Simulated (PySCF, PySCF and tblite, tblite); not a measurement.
# C₅H₁₀Si: a path driven as ring inversion, and NMR exchange

How fast is ring inversion in C₅H₁₀Si (`C1=CC[SiH2]CC1`), and when do the exchanging lines merge?

Computed with tblite 0.8.0 (tight binding) and PySCF 2.14.0 (DFT, with response routines of our own); each step states its level. Atoms count from 0 throughout.

## Step 1: The molecule as given

16 atoms, charge 0, multiplicity 1; geometry from: force field or distance geometry start.

Bonds of the start (Å): C0–C1 1.36, C0–C5 1.50, C0–H6 1.09, C1–C2 1.50, C1–H7 1.09, C2–H8 1.10, C2–H9 1.11, C2–Si3 1.87, C4–C5 1.53, C4–H12 1.09, C4–H13 1.09, C5–H14 1.10, C5–H15 1.11, Si3–C4 1.88, Si3–H10 1.50, Si3–H11 1.49.

## Step 2: GFN2-xTB relaxation, start minimum

What the job is given:

```
{"job": {"xc": "GFN2-xTB", "basis": "xTB", "kind": "relax"}, "charge": 0, "multiplicity": 1}
C      1.089700     1.138500     0.263000
C     -0.152000     1.629200    -0.006500
C     -1.404600     0.830000    -0.218500
Si    -1.244300    -1.021300    -0.029000
C      0.580600    -1.316500    -0.345100
C      1.480100    -0.309900     0.370800
H      1.885400     1.861000     0.429900
H     -0.261800     2.711800    -0.035900
H     -1.762000     1.040200    -1.236800
H     -2.188900     1.192600     0.472600
H     -1.574500    -1.439300     1.369500
H     -2.106500    -1.776500    -0.976800
H      0.743700    -1.226400    -1.423100
H      0.865500    -2.336000    -0.071400
H      2.497300    -0.407300    -0.026300
H      1.544700    -0.561100     1.452100
```

Command:

```console
> OMP_NUM_THREADS=1 python ens_run.py task.json out
```

The driver reads the study from task.json and runs its stages one after another.

The log of the run:

```text
step      E/eV     max force
  0    -476.03918    2.114
  1    -476.08637    1.744
  2    -476.11533    0.274
  3    -476.12258    0.239
  4    -476.13581    0.229
  5    -476.14014    0.176
  6    -476.14382    0.128
  7    -476.14551    0.117
  8    -476.14712    0.082
  9    -476.14787    0.065
 10    -476.14829    0.051
 11    -476.14863    0.051
 12    -476.14907    0.073
 13    -476.14949    0.057
 14    -476.14977    0.042
 15    -476.14998    0.053
 16    -476.15028    0.062
 17    -476.15075    0.091
 18    -476.15134    0.092
 19    -476.15192    0.055
 20    -476.15242    0.064
 21    -476.15290    0.070
 22    -476.15340    0.066
 23    -476.15381    0.046
 24    -476.15408    0.039
 25    -476.15431    0.047
 26    -476.15460    0.051
 27    -476.15494    0.051
 28    -476.15523    0.041
 29    -476.15542    0.041
 30    -476.15557    0.037
 31    -476.15575    0.037
 32    -476.15594    0.030
 33    -476.15610    0.026
 34    -476.15621    0.023
 35    -476.15628    0.028
 36    -476.15635    0.020
 37    -476.15640    0.015
 38    -476.15644    0.013
 39    -476.15647    0.015
 40    -476.15649    0.011
 41    -476.15650    0.010
 42    -476.15652    0.008
 43    -476.15653    0.012
 44    -476.15654    0.012
 45    -476.15655    0.007
 46    -476.15656    0.005
 47    -476.15656    0.005
 48    -476.15656    0.004
 49    -476.15656    0.003
 50    -476.15656    0.004
 51    -476.15657    0.003
```

Gain 0.117 eV; displacement 0.08 Å root mean square.

## Step 3: Relaxed scan, ring torsion 2 driven

What the job is given:

```
{"job": {"xc": "GFN2-xTB", "basis": "xTB", "coordinate": [["t", [1, 2, 3, 4], 1.0]], "kind": "drive"}, "charge": 0, "multiplicity": 1}
C      1.058184     1.111684     0.247631
C     -0.146485     1.598359    -0.005008
C     -1.419084     0.839152    -0.224204
Si    -1.228724    -1.036073     0.018971
C      0.600192    -1.304382    -0.400593
C      1.459485    -0.326378     0.398697
H      1.870929     1.814369     0.390037
H     -0.254864     2.675910    -0.074253
H     -1.770230     1.056565    -1.237588
H     -2.181819     1.250933     0.441074
H     -1.496972    -1.416995     1.412482
H     -2.111294    -1.786182    -0.881994
H      0.767383    -1.131135    -1.465190
H      0.927237    -2.323393    -0.192656
H      2.507762    -0.425634     0.099133
H      1.410702    -0.587858     1.462050
```

The log of the run:

```text
point  coordinate     E/eV
  0    -13.700     -476.15397
  1      0.100     -476.15418
  2     13.800     -476.16315
  3     27.400     -476.17644
```

## Step 4: Relaxed scan, ring torsion 4 driven

What the job is given:

```
{"job": {"xc": "GFN2-xTB", "basis": "xTB", "coordinate": [["t", [3, 4, 5, 0], 1.0]], "kind": "drive"}, "charge": 0, "multiplicity": 1}
C      1.070555     1.123125    -0.119669
C     -0.166393     1.573400    -0.277477
C     -1.359212     0.821142     0.214032
Si    -1.217802    -1.010822    -0.304483
C      0.653549    -1.344620    -0.199507
C      1.365095    -0.194310     0.530632
H      1.911973     1.699370    -0.477350
H     -0.342899     2.516095    -0.777292
H     -2.277929     1.284257    -0.140977
H     -1.382315     0.868555     1.306290
H     -1.973910    -1.857575     0.627398
H     -1.709851    -1.199555    -1.673528
H      1.078961    -1.435016    -1.199999
H      0.867862    -2.281605     0.315012
H      2.442581    -0.373054     0.543832
H      1.020601    -0.173324     1.569685
```

The log of the run:

```text
point  coordinate     E/eV
  0    -42.100     -476.15324
  1    -28.600     -476.10890
  2    -14.800     -476.06017
  3     -0.900     -476.04038
  4     13.100     -476.05916
  5     26.800     -476.09830
  6     40.300     -476.13928
  7     53.600     -476.15526
```

The highest point is number 3, 2.6 kcal/mol above the first.

## Step 5: Nudged elastic band, leg 1

What the job is given:

```
{"job": {"xc": "GFN2-xTB", "basis": "xTB", "kind": "neb"}, "charge": 0, "multiplicity": 1}
C      1.058184     1.111684     0.247631
C     -0.146485     1.598359    -0.005008
C     -1.419084     0.839152    -0.224204
Si    -1.228724    -1.036073     0.018971
C      0.600192    -1.304382    -0.400593
C      1.459485    -0.326378     0.398697
H      1.870929     1.814369     0.390037
H     -0.254864     2.675910    -0.074253
H     -1.770230     1.056565    -1.237588
H     -2.181819     1.250933     0.441074
H     -1.496972    -1.416995     1.412482
H     -2.111294    -1.786182    -0.881994
H      0.767383    -1.131135    -1.465190
H      0.927237    -2.323393    -0.192656
H      2.507762    -0.425634     0.099133
H      1.410702    -0.587858     1.462050
```

The log of the run:

```text
image   E - E0 / eV
  0       0.0000
  1       0.0025
  2       0.0038
  3       0.0011
  4      -0.0072
  5      -0.0170
  6      -0.0232
```

The highest point is number 2, 0.1 kcal/mol above the first.

## Step 6: Saddle search, leg 1

What the job is given:

```
{"job": {"xc": "GFN2-xTB", "basis": "xTB", "kind": "saddle"}, "charge": 0, "multiplicity": 1}
C      1.080693     1.122061     0.131902
C     -0.129365     1.600409    -0.110806
C     -1.424170     0.848494    -0.085738
Si    -1.224136    -1.045620    -0.084926
C      0.633403    -1.319349    -0.347497
C      1.438551    -0.298655     0.456649
H      1.914852     1.812189     0.112003
H     -0.229063     2.658217    -0.330467
H     -2.031859     1.181958    -0.931032
H     -1.976399     1.160110     0.806597
H     -1.647833    -1.607337     1.206670
H     -2.006330    -1.660353    -1.163463
H      0.887618    -1.211771    -1.402849
H      0.932141    -2.325296    -0.053538
H      2.506518    -0.440963     0.270567
H      1.275380    -0.474096     1.525928
```

The log of the run:

```text
step      E/eV     max force
  0    -476.15277   0.0403
  1    -476.15445   0.0168
  2    -476.15448   0.0022
lowest wavenumbers (cm-1): -47.6 178.7 300.6 347.5 413.5 473.7
```

Point group C1; 1 imaginary mode, 48i cm⁻¹, carried by C2, H9, H8, Si3. Steps downhill from it reached both ends.

## Step 7: Nudged elastic band, leg 2

What the job is given:

```
{"job": {"xc": "GFN2-xTB", "basis": "xTB", "kind": "neb"}, "charge": 0, "multiplicity": 1}
C      1.070555     1.123125    -0.119669
C     -0.166393     1.573400    -0.277477
C     -1.359212     0.821142     0.214032
Si    -1.217802    -1.010822    -0.304483
C      0.653549    -1.344620    -0.199507
C      1.365095    -0.194310     0.530632
H      1.911973     1.699370    -0.477350
H     -0.342899     2.516095    -0.777292
H     -2.277929     1.284257    -0.140977
H     -1.382315     0.868555     1.306290
H     -1.973910    -1.857575     0.627398
H     -1.709851    -1.199555    -1.673528
H      1.078961    -1.435016    -1.199999
H      0.867862    -2.281605     0.315012
H      2.442581    -0.373054     0.543832
H      1.020601    -0.173324     1.569685
```

The log of the run:

```text
image   E - E0 / eV
  0       0.0000
  1       0.0549
  2       0.1112
  3       0.1367
  4       0.0807
  5       0.0359
  6       0.0232
```

The highest point is number 3, 3.2 kcal/mol above the first.

## Step 8: Saddle search, leg 2

What the job is given:

```
{"job": {"xc": "GFN2-xTB", "basis": "xTB", "kind": "saddle"}, "charge": 0, "multiplicity": 1}
C      0.998489     1.165661    -0.108288
C     -0.255543     1.592302    -0.101082
C     -1.443402     0.756507     0.250909
Si    -1.180338    -0.967275    -0.500432
C      0.549813    -1.392771     0.159912
C      1.522036    -0.199168     0.233687
H      1.782040     1.873654    -0.353767
H     -0.454254     2.620322    -0.378338
H     -2.357836     1.239109    -0.089134
H     -1.516101     0.672085     1.337680
H     -2.174181    -1.938488    -0.026131
H     -1.206397    -0.898728    -1.964278
H      1.005777    -2.184161    -0.435228
H      0.420855    -1.812308     1.158952
H      2.370040    -0.388259    -0.430284
H      1.939003    -0.138481     1.245820
```

The log of the run:

```text
step      E/eV     max force
  0    -476.04307   0.0438
  1    -476.04057   0.0855
  2    -476.04254   0.0265
  3    -476.04109   0.0355
  4    -476.04103   0.0184
  5    -476.04104   0.0030
lowest wavenumbers (cm-1): -148.0 113.6 280.3 370.3 405.8 469.8
```

Point group C1; 1 imaginary mode, 148i cm⁻¹, carried by C5, H15, H14, C4. Steps downhill from it reached both ends.

## Step 9: Shieldings, start: PBE0/pcSseg-1

What the job is given:

```
{"job": {"kind": "nmr", "xc": "PBE0", "basis": "pcSseg-1", "pop": false}, "charge": 0, "multiplicity": 1}
C      1.058184     1.111684     0.247631
C     -0.146485     1.598359    -0.005008
C     -1.419084     0.839152    -0.224204
Si    -1.228724    -1.036073     0.018971
C      0.600192    -1.304382    -0.400593
C      1.459485    -0.326378     0.398697
H      1.870929     1.814369     0.390037
H     -0.254864     2.675910    -0.074253
H     -1.770230     1.056565    -1.237588
H     -2.181819     1.250933     0.441074
H     -1.496972    -1.416995     1.412482
H     -2.111294    -1.786182    -0.881994
H      0.767383    -1.131135    -1.465190
H      0.927237    -2.323393    -0.192656
H      2.507762    -0.425634     0.099133
H      1.410702    -0.587858     1.462050
```

The log of the run:

```text
coarse grid: 13256 points
cycle   1  E = -485.5435411747  dE =  5.898e-01  |g| = 4.229e-01  |ddm| = 3.556e+00
cycle   2  E = -485.5262204235  dE =  1.732e-02  |g| = 4.982e-01  |ddm| = 8.403e-01
cycle   3  E = -485.5921752969  dE = -6.595e-02  |g| = 3.925e-02  |ddm| = 5.030e-01
cycle   4  E = -485.5925128242  dE = -3.375e-04  |g| = 1.329e-02  |ddm| = 5.678e-02
cycle   5  E = -485.5925427292  dE = -2.990e-05  |g| = 7.456e-03  |ddm| = 1.694e-02
cycle   6  E = -485.5925558621  dE = -1.313e-05  |g| = 1.694e-03  |ddm| = 6.986e-03
cycle   7  E = -485.5925565994  dE = -7.373e-07  |g| = 2.994e-04  |ddm| = 1.770e-03
final grid: 121688 points
cycle   8  E = -485.6288047356  dE = -2.982e-05  |g| = 7.485e-03  |ddm| = 2.610e-02
cycle   9  E = -485.6287970715  dE =  7.664e-06  |g| = 9.272e-03  |ddm| = 1.508e-02
cycle  10  E = -485.6288196970  dE = -2.263e-05  |g| = 4.197e-04  |ddm| = 8.668e-03
cycle  11  E = -485.6288197322  dE = -3.526e-08  |g| = 1.662e-04  |ddm| = 5.897e-04
cycle  12  E = -485.6288197381  dE = -5.866e-09  |g| = 6.752e-05  |ddm| = 1.860e-04
cycle  13  E = -485.6288197391  dE = -1.014e-09  |g| = 2.401e-05  |ddm| = 7.451e-05
cycle  14  E = -485.6288197392  dE = -1.492e-10  |g| = 2.480e-06  |ddm| = 2.484e-05
converged SCF energy = -485.6288197392

GIAO shielding tensors (ppm)
atom      isotropic    diamagn.    paramagn.     s11        s22        s33       span
  0 C       49.448     255.129    -205.681    -63.416     55.690    156.069    219.485
  1 C       53.629     253.815    -200.186    -60.619     61.163    160.343    220.962
  2 C      178.079     252.523     -74.444    159.462    184.742    190.033     30.571
  3 Si     401.007     879.689    -478.682    378.238    397.717    427.067     48.828
  4 C      180.623     251.049     -70.426    165.706    184.301    191.861     26.155
  5 C      160.039     247.966     -87.927    150.901    162.485    166.731     15.829
  6 H       25.671      30.659      -4.988     23.151     26.079     27.782      4.631
  7 H       25.603      30.293      -4.691     22.448     26.414     27.946      5.498
  8 H       30.162      29.948       0.214     25.834     27.731     36.922     11.088
  9 H       30.244      29.574       0.670     25.968     27.699     37.066     11.097
 10 H       27.507      29.052      -1.546     24.395     25.375     32.749      8.354
 11 H       27.535      28.778      -1.243     24.457     25.018     33.131      8.674
 12 H       30.836      31.180      -0.344     26.919     28.337     37.252     10.333
 13 H       30.833      29.911       0.922     26.037     28.267     38.196     12.158
 14 H       29.157      29.876      -0.718     23.742     27.806     35.924     12.182
 15 H       29.366      30.368      -1.002     25.959     27.068     35.072      9.114
```

Run time: 14 s. Hardware: 1 thread of Arm Neoverse V2, shared host; peak memory 0.75 GiB.

In short: HOMO -7.01 eV, LUMO 0.56 eV; dipole 0.28 D.

(Part 1 of 2 ends here.)
